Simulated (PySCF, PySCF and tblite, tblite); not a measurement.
**C₈H₈: a path driven as rotation about a bond, and NMR exchange**

Aim: the barrier and rate of rotation about a bond in C₈H₈ (`C=Cc1ccccc1`), and what it does to NMR lines.

Programs: PySCF 2.14.0 with density-fitted response routines of our own, and tblite 0.8.0. All values are computed, except where a source is named. Atoms count from 0 throughout.

## 1. The molecule as given

16 atoms, charge 0, multiplicity 1; geometry from: force field or distance geometry start.

Bonds of the start (Å): C0–C1 1.35, C0–H8 1.09, C0–H9 1.08, C1–C2 1.46, C1–H10 1.08, C2–C3 1.40, C2–C7 1.41, C3–C4 1.39, C3–H11 1.10, C4–C5 1.40, C4–H12 1.09, C5–C6 1.40, C5–H13 1.08, C6–C7 1.41, C6–H14 1.08, C7–H15 1.08.

## 2. GFN2-xTB relaxation, start minimum

The job: settings as JSON, then the geometry in Å.

```
{"job": {"xc": "GFN2-xTB", "basis": "xTB", "kind": "relax"}, "charge": 0, "multiplicity": 1}
C      1.380700    -1.342900     2.102800
C      1.363600    -0.691100     0.919400
C      0.342200    -0.779200    -0.113400
C     -0.820200    -1.558200    -0.016200
C     -1.768000    -1.601200    -1.029000
C     -1.580700    -0.844000    -2.192300
C     -0.436600    -0.049800    -2.319200
C      0.515000    -0.015400    -1.282400
H      0.588600    -2.016000     2.419500
H      2.191900    -1.201000     2.801600
H      2.207500    -0.043100     0.708000
H     -1.008000    -2.172400     0.877400
H     -2.659600    -2.217000    -0.923600
H     -2.308200    -0.871200    -2.990700
H     -0.285800     0.548200    -3.211300
H      1.386500     0.607700    -1.399600
```

Run with:

```console
> OMP_NUM_THREADS=1 python ens_run.py task.json out
```

This one command runs the whole study; its stages follow in the order run.

Output:

```text
step      E/eV     max force
  0    -575.68494    1.419
  1    -575.72044    0.995
  2    -575.73665    0.281
  3    -575.74445    0.259
  4    -575.74911    0.228
  5    -575.75042    0.107
  6    -575.75143    0.097
  7    -575.75264    0.147
  8    -575.75355    0.091
  9    -575.75398    0.044
 10    -575.75419    0.052
 11    -575.75436    0.066
 12    -575.75450    0.045
 13    -575.75458    0.021
 14    -575.75462    0.020
 15    -575.75468    0.033
 16    -575.75475    0.037
 17    -575.75483    0.025
 18    -575.75487    0.016
 19    -575.75489    0.015
 20    -575.75491    0.014
 21    -575.75493    0.012
 22    -575.75496    0.014
 23    -575.75499    0.014
 24    -575.75501    0.012
 25    -575.75503    0.010
 26    -575.75504    0.008
 27    -575.75505    0.008
 28    -575.75506    0.007
 29    -575.75506    0.007
 30    -575.75507    0.005
 31    -575.75507    0.003
 32    -575.75507    0.003
```

The energy fell by 0.070 eV, and the atoms moved 0.03 Å (root mean square).

## 3. Relaxed scan, rotation

The job: settings as JSON, then the geometry in Å.

```
{"job": {"xc": "GFN2-xTB", "basis": "xTB", "coordinate": [["t", [3, 2, 1, 0], 0.25], ["t", [3, 2, 1, 10], 0.25], ["t", [7, 2, 1, 0], 0.25], ["t", [7, 2, 1, 10], 0.25]], "kind": "drive"}, "charge": 0, "multiplicity": 1}
C      1.357501    -1.338722     2.080247
C      1.354798    -0.697138     0.918042
C      0.333776    -0.770801    -0.120531
C     -0.812054    -1.559530    -0.008107
C     -1.748758    -1.593879    -1.022622
C     -1.564901    -0.842900    -2.172398
C     -0.433167    -0.055160    -2.299798
C      0.504182    -0.020525    -1.285513
H      0.568575    -2.006151     2.381854
H      2.163224    -1.217390     2.783996
H      2.184261    -0.040417     0.682955
H     -0.973271    -2.151533     0.879513
H     -2.629721    -2.210934    -0.917982
H     -2.299628    -0.871843    -2.963574
H     -0.281355     0.533579    -3.193010
H      1.385505     0.596821    -1.392311
```

Output:

```text
point  coordinate     E/eV
  0    -75.000     -575.75259
  1    -60.100     -575.74226
  2    -45.300     -575.71264
  3    -30.300     -575.66898
  4    -15.200     -575.63078
  5      0.000     -575.61587
  6     15.300     -575.63106
  7     30.500     -575.66994
  8     45.400     -575.71376
  9     60.200     -575.74242
 10     75.100     -575.75327
 11     90.000     -575.75343
```

The highest point is number 5, 3.2 kcal/mol above the first.

## 4. Nudged elastic band, leg 1

The job, as its differences from that of step 3:

```diff
@@ -1,2 +1,2 @@
-{"job": {"xc": "GFN2-xTB", "basis": "xTB", "coordinate": [["t", [3, 2, 1, 0], 0.25], ["t", [3, 2, 1, 10], 0.25], ["t", [7, 2, 1, 0], 0.25], ["t", [7, 2, 1, 10], 0.25]], "kind": "drive"}, "charge": 0, "multiplicity": 1}
+{"job": {"xc": "GFN2-xTB", "basis": "xTB", "kind": "neb"}, "charge": 0, "multiplicity": 1}
 C      1.357501    -1.338722     2.080247
```

Output:

```text
image   E - E0 / eV
  0       0.0000
  1       0.0125
  2       0.0896
  3       0.1390
  4       0.0787
  5       0.0100
  6       0.0000
```

The highest point is number 3, 3.2 kcal/mol above the first.

## 5. Saddle search, leg 1

The job: settings as JSON, then the geometry in Å.

```
{"job": {"xc": "GFN2-xTB", "basis": "xTB", "kind": "saddle"}, "charge": 0, "multiplicity": 1}
C      1.897000    -0.557316     1.993018
C      1.039364     0.360272     1.587277
C      0.187886     0.223554     0.387611
C     -1.088892    -0.313136     0.503548
C     -1.900060    -0.441527    -0.608994
C     -1.444283    -0.033070    -1.851078
C     -0.174878     0.504678    -1.974358
C      0.637908     0.634368    -0.862008
H      2.028809    -1.482967     1.456797
H      2.499488    -0.425678     2.876377
H      0.909862     1.278765     2.148403
H     -1.438069    -0.635570     1.473967
H     -2.890601    -0.859316    -0.507262
H     -2.075205    -0.135616    -2.721428
H      0.183770     0.825291    -2.941894
H      1.627901     1.057269    -0.959978
```

Output:

```text
step      E/eV     max force
  0    -575.61604   0.0252
  1    -575.61663   0.0265
  2    -575.61665   0.0017
lowest wavenumbers (cm-1): -106.9 133.8 238.4 311.7 365.4 465.1
```

Point group Cs; 1 imaginary mode, 107i cm⁻¹, carried by C0, H8, H10, C1. Steps downhill from it reached both ends.

## 6. Shieldings, start: revPBE/pcSseg-1

The job: settings as JSON, then the geometry in Å.

```
{"job": {"kind": "nmr", "xc": "revPBE", "basis": "pcSseg-1", "pop": false}, "charge": 0, "multiplicity": 1}
C      1.357501    -1.338722     2.080247
C      1.354798    -0.697138     0.918042
C      0.333776    -0.770801    -0.120531
C     -0.812054    -1.559530    -0.008107
C     -1.748758    -1.593879    -1.022622
C     -1.564901    -0.842900    -2.172398
C     -0.433167    -0.055160    -2.299798
C      0.504182    -0.020525    -1.285513
H      0.568575    -2.006151     2.381854
H      2.163224    -1.217390     2.783996
H      2.184261    -0.040417     0.682955
H     -0.973271    -2.151533     0.879513
H     -2.629721    -2.210934    -0.917982
H     -2.299628    -0.871843    -2.963574
H     -0.281355     0.533579    -3.193010
H      1.385505     0.596821    -1.392311
```

Output:

```text
coarse grid: 13648 points
cycle   1  E = -309.3821923920  dE =  1.025e+00  |g| = 5.450e-01  |ddm| = 4.095e+00
cycle   2  E = -309.3234445356  dE =  5.875e-02  |g| = 7.238e-01  |ddm| = 1.438e+00
cycle   3  E = -309.4687507060  dE = -1.453e-01  |g| = 4.920e-02  |ddm| = 9.213e-01
cycle   4  E = -309.4690606571  dE = -3.100e-04  |g| = 3.197e-02  |ddm| = 9.915e-02
cycle   5  E = -309.4693228868  dE = -2.622e-04  |g| = 1.158e-02  |ddm| = 4.185e-02
cycle   6  E = -309.4693580399  dE = -3.515e-05  |g| = 4.528e-03  |ddm| = 1.453e-02
cycle   7  E = -309.4693633139  dE = -5.274e-06  |g| = 5.340e-04  |ddm| = 4.253e-03
final grid: 132640 points
cycle   8  E = -309.5232439508  dE = -5.326e-05  |g| = 1.195e-02  |ddm| = 7.974e-02
cycle   9  E = -309.5232151013  dE =  2.885e-05  |g| = 1.576e-02  |ddm| = 3.440e-02
cycle  10  E = -309.5232833378  dE = -6.824e-05  |g| = 1.399e-03  |ddm| = 2.071e-02
cycle  11  E = -309.5232837108  dE = -3.730e-07  |g| = 7.537e-04  |ddm| = 2.147e-03
cycle  12  E = -309.5232838732  dE = -1.625e-07  |g| = 1.404e-04  |ddm| = 8.392e-04
cycle  13  E = -309.5232838780  dE = -4.750e-09  |g| = 4.496e-05  |ddm| = 1.714e-04
cycle  14  E = -309.5232838784  dE = -3.893e-10  |g| = 2.469e-05  |ddm| = 6.324e-05
converged SCF energy = -309.5232838784

GIAO shielding tensors (ppm)
atom      isotropic    diamagn.    paramagn.     s11        s22        s33       span
  0 C       68.895     254.003    -185.108    -34.435     72.809    168.310    202.746
  1 C       41.226     250.128    -208.902    -65.088     53.223    135.543    200.632
  2 C       45.409     256.642    -211.233    -44.590      8.503    172.314    216.904
  3 C       59.558     249.410    -189.851    -41.924     43.212    177.387    219.311
  4 C       53.095     251.742    -198.647    -53.403     41.276    171.412    224.816
  5 C       53.248     252.031    -198.783    -51.134     40.404    170.474    221.608
  6 C       52.523     251.996    -199.473    -53.994     41.341    170.223    224.217
  7 C       50.725     250.901    -200.176    -43.884     41.316    154.745    198.629
  8 H       25.567      32.887      -7.320     23.437     23.866     29.398      5.961
  9 H       26.281      28.474      -2.193     24.399     25.095     29.348      4.949
 10 H       25.021      32.574      -7.553     22.744     23.395     28.923      6.179
 11 H       23.801      33.926     -10.126     19.766     23.241     28.394      8.628
 12 H       24.259      29.917      -5.658     21.154     24.365     27.258      6.105
 13 H       24.399      29.626      -5.227     21.579     24.535     27.084      5.505
 14 H       24.292      30.617      -6.325     21.366     24.357     27.152      5.786
 15 H       24.565      33.744      -9.179     21.575     23.855     28.263      6.688
```

Run time: 24 s. Hardware: 1 thread of Intel Xeon 6975P-C, shared host; peak memory 0.63 GiB.

Key values: HOMO -5.62 eV, LUMO -1.85 eV; dipole 0.17 D.

## 7. Shieldings, saddle of leg 1: revPBE/pcSseg-1

The job: settings as JSON, then the geometry in Å.

```
{"job": {"kind": "nmr", "xc": "revPBE", "basis": "pcSseg-1", "pop": false}, "charge": 0, "multiplicity": 1}
C      1.886784    -0.561400     1.994492
C      1.045558     0.369391     1.583849
C      0.183944     0.226690     0.392268
C     -1.089121    -0.319901     0.504905
C     -1.896833    -0.450134    -0.610753
C     -1.442157    -0.034820    -1.850755
C     -0.175324     0.510667    -1.970783
C      0.633395     0.641565    -0.855930
H      1.990983    -1.496398     1.468295
H      2.503691    -0.431039     2.867745
H      0.950188     1.305574     2.122110
H     -1.442045    -0.645677     1.473090
H     -2.884062    -0.877941    -0.511951
H     -2.073203    -0.136651    -2.721460
H      0.184880     0.834816    -2.936483
H      1.623323     1.065257    -0.948640
```

Output:

```text
coarse grid: 13648 points
cycle   1  E = -309.3748389873  dE =  1.026e+00  |g| = 5.494e-01  |ddm| = 3.991e+00
cycle   2  E = -309.3140014523  dE =  6.084e-02  |g| = 7.330e-01  |ddm| = 1.443e+00
cycle   3  E = -309.4626912081  dE = -1.487e-01  |g| = 5.123e-02  |ddm| = 9.356e-01
cycle   4  E = -309.4629660096  dE = -2.748e-04  |g| = 3.610e-02  |ddm| = 9.215e-02
cycle   5  E = -309.4632612376  dE = -2.952e-04  |g| = 1.593e-02  |ddm| = 4.678e-02
cycle   6  E = -309.4633268425  dE = -6.560e-05  |g| = 4.378e-03  |ddm| = 1.793e-02
cycle   7  E = -309.4633316384  dE = -4.796e-06  |g| = 6.335e-04  |ddm| = 4.327e-03
final grid: 132640 points
cycle   8  E = -309.5168513573  dE = -4.521e-05  |g| = 1.182e-02  |ddm| = 6.409e-02
cycle   9  E = -309.5168206834  dE =  3.067e-05  |g| = 1.583e-02  |ddm| = 3.465e-02
cycle  10  E = -309.5168895985  dE = -6.892e-05  |g| = 2.049e-03  |ddm| = 2.103e-02
cycle  11  E = -309.5168905644  dE = -9.658e-07  |g| = 7.379e-04  |ddm| = 2.085e-03
cycle  12  E = -309.5168906959  dE = -1.315e-07  |g| = 2.072e-04  |ddm| = 7.108e-04
cycle  13  E = -309.5168907071  dE = -1.127e-08  |g| = 6.783e-05  |ddm| = 2.735e-04
cycle  14  E = -309.5168907083  dE = -1.164e-09  |g| = 2.722e-05  |ddm| = 8.804e-05
cycle  15  E = -309.5168907085  dE = -1.844e-10  |g| = 3.810e-06  |ddm| = 2.756e-05
converged SCF energy = -309.5168907085

GIAO shielding tensors (ppm)
atom      isotropic    diamagn.    paramagn.     s11        s22        s33       span
  0 C       61.755     252.235    -190.480    -42.578     69.075    158.769    201.347
  1 C       35.506     254.197    -218.691    -78.363     38.377    146.504    224.867
  2 C       38.079     259.021    -220.942    -52.943      8.074    159.104    212.047
  3 C       54.029     248.953    -194.924    -45.625     44.073    163.640    209.264
  4 C       53.824     252.535    -198.712    -52.130     41.153    172.449    224.579
  5 C       54.948     251.956    -197.009    -50.843     41.970    173.716    224.559
  6 C       53.830     252.540    -198.710    -52.120     41.155    172.456    224.576
  7 C       54.036     248.946    -194.910    -45.622     44.049    163.680    209.302
  8 H       26.419      31.940      -5.521     22.066     26.409     30.783      8.718
  9 H       26.170      28.190      -2.020     23.298     26.243     28.968      5.670
 10 H       24.167      30.057      -5.890     21.823     24.472     26.207      4.384
 11 H       24.454      32.913      -8.459     21.308     23.516     28.538      7.230
 12 H       24.267      30.612      -6.346     21.271     24.446     27.083      5.812
 13 H       24.344      30.149      -5.805     21.442     24.623     26.966      5.524
 14 H       24.267      30.612      -6.345     21.271     24.447     27.083      5.812
 15 H       24.454      32.912      -8.458     21.307     23.517     28.537      7.230
```

Wall time 25 s (1 thread of Intel Xeon 6975P-C, shared host); peak memory 0.63 GiB.

In short: HOMO -6.15 eV, LUMO -1.09 eV; dipole 0.04 D.

## 8. Barriers, rates and exchange

The job: settings as JSON, then the geometry in Å.

```
{"job": {"smiles": "C=Cc1ccccc1", "charge": 0, "mult": 1, "motion": "rotation", "what": "aryl carbonyl or vinyl", "atoms": [2, 1], "drives": [{"terms": [["t", [3, 2, 1, 0], 0.25], ["t", [3, 2, 1, 10], 0.25], ["t", [7, 2, 1, 0], 0.25], ["t", [7, 2, 1, 10], 0.25]], "by": 180, "n": 12}], "study": "path", "level": {"kind": "nmr", "xc": "revPBE", "basis": "pcSseg-1"}, "fields": [300, 600, 700], "first": 1, "seed": 735, "kind": "path"}, "charge": 0, "multiplicity": 1}
C      1.357501    -1.338722     2.080247
C      1.354798    -0.697138     0.918042
C      0.333776    -0.770801    -0.120531
C     -0.812054    -1.559530    -0.008107
C     -1.748758    -1.593879    -1.022622
C     -1.564901    -0.842900    -2.172398
C     -0.433167    -0.055160    -2.299798
C      0.504182    -0.020525    -1.285513
H      0.568575    -2.006151     2.381854
H      2.163224    -1.217390     2.783996
H      2.184261    -0.040417     0.682955
H     -0.973271    -2.151533     0.879513
H     -2.629721    -2.210934    -0.917982
H     -2.299628    -0.871843    -2.963574
H     -0.281355     0.533579    -3.193010
H      1.385505     0.596821    -1.392311
```

Output:

```text
stationary points (kcal/mol above the start)
  n  kind          group   xTB      DFT    lowest mode
  0  minimum      Cs       0.00     0.00      15.0
  1  saddle       Cs       3.19     4.29    -106.9
  2  minimum      Cs       0.00     0.00      13.7

GFN2-xTB energies: T/K, barrier G, reaction G (kcal/mol), k forward, k back (1/s)
 150.00     3.21    -0.01   1.32e+08   1.27e+08
 200.00     3.34    -0.01   1.87e+09    1.8e+09
 250.00     3.48    -0.02   9.47e+09   9.11e+09
 298.15     3.62    -0.02   2.74e+10   2.64e+10
 350.00     3.79    -0.03    6.3e+10   6.05e+10
 400.00     3.95    -0.03   1.15e+11   1.11e+11
 500.00     4.30    -0.04   2.74e+11   2.63e+11

revPBE/pcSseg-1 + D3(BJ) energies: T/K, barrier G, reaction G (kcal/mol), k forward, k back (1/s)
 150.00     4.31    -0.01   3.27e+06   3.16e+06
 200.00     4.44    -0.02   1.17e+08   1.13e+08
 250.00     4.58    -0.02   1.03e+09   9.92e+08
 298.15     4.72    -0.02   4.28e+09   4.11e+09
 350.00     4.89    -0.03   1.29e+10   1.24e+10
 400.00     5.05    -0.03   2.89e+10   2.77e+10
 500.00     5.40    -0.04   9.04e+10   8.67e+10
```

Barriers by level (kcal/mol; entropies in cal/(mol K)). Zero-point and thermal terms come from xTB in every row. ΔG‡ leaves symmetry out; the rate counts equivalent paths (a factor of 2); effective ΔG‡, where given, is the barrier that would give that rate by Eyring's equation alone:

```
                   level   ΔE‡  with zero-point   ΔH‡   ΔS‡  ΔG‡ (298 K)  ΔE of reaction  k at 298 K (1/s)  effective ΔG‡
                GFN2-xTB  3.19             2.93  2.46  -3.9         3.62            0.00           2.7e+10           3.21
revPBE/pcSseg-1 + D3(BJ)  4.29             4.03  3.56  -3.9         4.72            0.00           4.3e+09           4.31
```

Sites that the driver pairs across this motion, and where their lines would merge (no couplings; faster rotations, inversion at nitrogen or exchange between molecules can average them sooner):

```
nucleus  sites: shielding (ppm)  proton frequency (MHz)  spread (Hz)  coalescence (K)  lines at 298 K
    ¹³C      C3: 59.6; C7: 50.7                     300          666               97               1
    ¹³C      C3: 59.6; C7: 50.7                     600         1333              100               1
    ¹³C      C3: 59.6; C7: 50.7                     700         1555              101               1
     ¹H  H11: 23.80; H15: 24.56                     300          229               92               1
     ¹H  H11: 23.80; H15: 24.56                     600          458               95               1
     ¹H  H11: 23.80; H15: 24.56                     700          535               96               1
    ¹³C      C4: 53.1; C6: 52.5                     300           43               86               1
    ¹³C      C4: 53.1; C6: 52.5                     600           86               89               1
    ¹³C      C4: 53.1; C6: 52.5                     700          101               89               1
     ¹H  H12: 24.26; H14: 24.29                     300           10               81               1
     ¹H  H12: 24.26; H14: 24.29                     600           20               83               1
     ¹H  H12: 24.26; H14: 24.29                     700           23               84               1
```

## 9. Summary of results

```
                          quantity                              value
barrier (revPBE/pcSseg-1 + D3(BJ))   ΔE‡ 4.3, ΔG‡(298 K) 4.7 kcal/mol
                barrier (GFN2-xTB)                   ΔE‡ 3.2 kcal/mol
                     rate at 298 K                        4.3e+09 s⁻¹
                   end of the path  the start, renumbered or mirrored
             coalescence of ¹³C C3                   101 K at 700 MHz
```

**Reading.** DFT puts the top 4.3 kcal/mol above the start (xTB: 3.2); the rate from the DFT barrier is 4.3e+09 s⁻¹ at 298 K. An error of 1.4 kcal/mol changes that rate tenfold. The ¹³C lines of C3 and its partners, 1555 Hz apart at 700 MHz, merge at 101 K, so by this path alone the exchange at 298 K is fast for them; other paths were not followed.
